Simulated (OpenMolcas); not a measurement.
**A workflow on C**

Wanted: a series of 9 runs (ROHF/cc-pVDZ, CASSCF(4,4)/cc-pVDZ, CASPT2(4,4)/cc-pVDZ, CASPT2[IPEA 0](4,4)/cc-pVDZ, SC-NEVPT2(4,4)/cc-pVDZ, PC-NEVPT2(4,4)/cc-pVDZ, MC-PDFT[tPBE](4,4)/cc-pVDZ, MC-PDFT[ftPBE](4,4)/cc-pVDZ, and more) of C. 

The calculation is run with OpenMolcas 26.06.

52 further runs of the same task are left out: 52 set aside as unsound or not needed. Runs told in other sessions of the task aren't counted.

## 1. A single-point energy at ROHF/cc-pVDZ (run 1)

step1.input

```
>>> EXPORT MOLCAS_PRINT=2

&gateway
  baslib=$CurrDir
  coord
  1
  angstrom
  C        0.000000       0.000000       0.000000
  basis=cc-pVDZ
  group=NoSym

&seward

&scf
  uhf
  spin=3
  prorbitals=1 1

&rasscf
  fileorb=$Project.UnaOrb
  spin=3
  nactel=2 0 0
  inactive=2
  ras2=2
  outorbitals=Canonical
  orblisting=Few
```

The basis set cc-pVDZ is read from a file made from the Basis Set Exchange's data (not shown).

The run is started by

```bash
$ export MOLCAS_MEM=1860
$ pymolcas step1.input > step1.log
```

Log:

```text
--- Start Module: gateway ---
[...]
--- Stop Module: gateway /rc=_RC_ALL_IS_WELL_ ---
[...]
      Basis functions           14
[...]
--- Start Module: scf ---
[...]
       Convergence after  19 Iterations
[...]
::    Total SCF energy                                -37.6865444373
[...]
      Total spin, S                                     1.0021033838
[...]
--- Stop Module: scf /rc=_RC_ALL_IS_WELL_ ---
--- Start Module: rasscf ---
[...]
      Number of active orbitals                  2
[...]
      Spin quantum number                      1.0
[...]
      Active orbitals                            2
[...]
      Number of CSFs                             1
[...]
      Number of root(s) required                 1
[...]
      Convergence after  7 iterations
[...]
      printout of CI-coefficients larger than  0.05 for root  1
      energy=     -37.682418
      conf/sym  11     Coeff  Weight
             1  uu   1.00000 1.00000
      Natural orbitals and occupation numbers for root  1
      sym 1:   1.000000   1.000000
      ************************************************************************************************************************
      *                                                    Final results                                                     *
[...]
::    RASSCF root number  1 Total energy:    -37.68241788
[...]
      Total electronic charge=    6.000000
      Total            charge=    0.000000
[...]
      Dipole Moment (debye):
      Origin of the operator (angstrom)=    0.0000    0.0000    0.0000
                   X=  1.2403E-14               Y= -2.4853E-14               Z= -3.2715E-13           Total=  3.2833E-13
      Quadrupole Moment (debye*angstrom):
[...]
--- Stop Module: rasscf /rc=_RC_ALL_IS_WELL_ ---
[...]
```

It took 2.1 s on 1 thread of Arm Neoverse V2, shared host; peak memory 0.37 GiB.

## 2. The C atom: the energy at CASSCF(4,4)/cc-pVDZ (run 2)

step2.input

```
* C CASSCF

&gateway
 baslib=$CurrDir
 coord
 1
 angstrom
 C        0.000000       0.000000       0.000000
 basis=cc-pVDZ
 group=NoSym

&seward

&rasscf
 fileorb=$CurrDir/step1.RasOrb
 spin=3
 nactel=4 0 0
 inactive=1
 ras2=4
 orblisting=Few
```

The basis set cc-pVDZ is read from a file made from the Basis Set Exchange's data (not shown).

Run the same way, it converges to -37.70109 Eh (log not shown).

## 3. The C atom: the energy at CASPT2(4,4)/cc-pVDZ (run 3)

step3.inp

```
&GATEWAY
BasLib=$CurrDir
Coord
1
angstrom
C        0.000000       0.000000       0.000000
Basis=cc-pVDZ
Group=NoSym
&SEWARD
&RASSCF
FileOrb=$CurrDir/step2.RasOrb
Spin=3
Nactel=4 0 0
Inactive=1
Ras2=4
OrbListing=Few
&CASPT2
IPEA=0.25
Imaginary=0.1
Frozen=1
```

The basis set cc-pVDZ is read from a file made from the Basis Set Exchange's data (not shown).

Run the same way, it converges to -37.74740 Eh (log not shown).

Runs 4 to 8 aren't shown in full; the table further down has their settings and results.

## 4. The C atom: the energy at MRCI(4,4)/cc-pVDZ (run 9)

step9.inp

```
* C MRCI

&GATEWAY
 BASLIB=$CurrDir
 COORD
 1
 angstrom
 C        0.000000       0.000000       0.000000
 BASIS=cc-pVDZ
 GROUP=NoSym

&SEWARD

&RASSCF
 FILEORB=$CurrDir/step2.RasOrb
 SPIN=3
 NACTEL=4 0 0
 INACTIVE=1
 RAS2=4
 ORBLISTING=Few

&MOTRA
 LUMORB
 FROZEN=1

&GUGA
 ELECTRONS=4
 SPIN=3
 INACTIVE=0
 ACTIVE=4
 CIALL=1

&MRCI
 SDCI
```

The basis set cc-pVDZ is read from a file made from the Basis Set Exchange's data (not shown).

Run the same way, it converges to -37.76033 Eh (log not shown).

## 5. All runs side by side

```
run                        level   active rule  inactive  energy (Eh)  dipole moment (D) of the reference  wall time
  1                 ROHF/cc-pVDZ             –         –   -37.682418                                0.00      2.1 s
  2          CASSCF(4,4)/cc-pVDZ  full valence         1   -37.701087                                0.00      1.4 s
  3          CASPT2(4,4)/cc-pVDZ  full valence         1   -37.747404                                0.00      1.4 s
  4  CASPT2[IPEA 0](4,4)/cc-pVDZ  full valence         1   -37.752602                                0.00      1.4 s
  5       SC-NEVPT2(4,4)/cc-pVDZ  full valence         1   -37.746556                                0.00      1.5 s
  6       PC-NEVPT2(4,4)/cc-pVDZ  full valence         1   -37.746648                                0.00      1.5 s
  7   MC-PDFT[tPBE](4,4)/cc-pVDZ  full valence         1   -37.788348                                0.00      1.6 s
  8  MC-PDFT[ftPBE](4,4)/cc-pVDZ  full valence         1   -37.799770                                0.00      1.6 s
  9            MRCI(4,4)/cc-pVDZ  full valence         1   -37.760327                                0.00      1.6 s
```

## 6. Outcome

| quantity | value |
| --- | --- |
| C atom, run 9: total energy | -37.76033 Eh |
| C atom, run 9: dipole moment (CASSCF density) | 0.00 D |

Below the ROHF energy at the same shape and in the same basis (cc-pVDZ): CASSCF(4,4) -18.7 mEh; CASPT2(4,4) -65.0 mEh; CASPT2[IPEA 0](4,4) -70.2 mEh; SC-NEVPT2(4,4) -64.1 mEh; PC-NEVPT2(4,4) -64.2 mEh; MRCI(4,4) -77.9 mEh. Active-space methods hold only the correlation inside their space unless a perturbation or CI step follows. All runs together took 14 s, the longest 2.1 s.
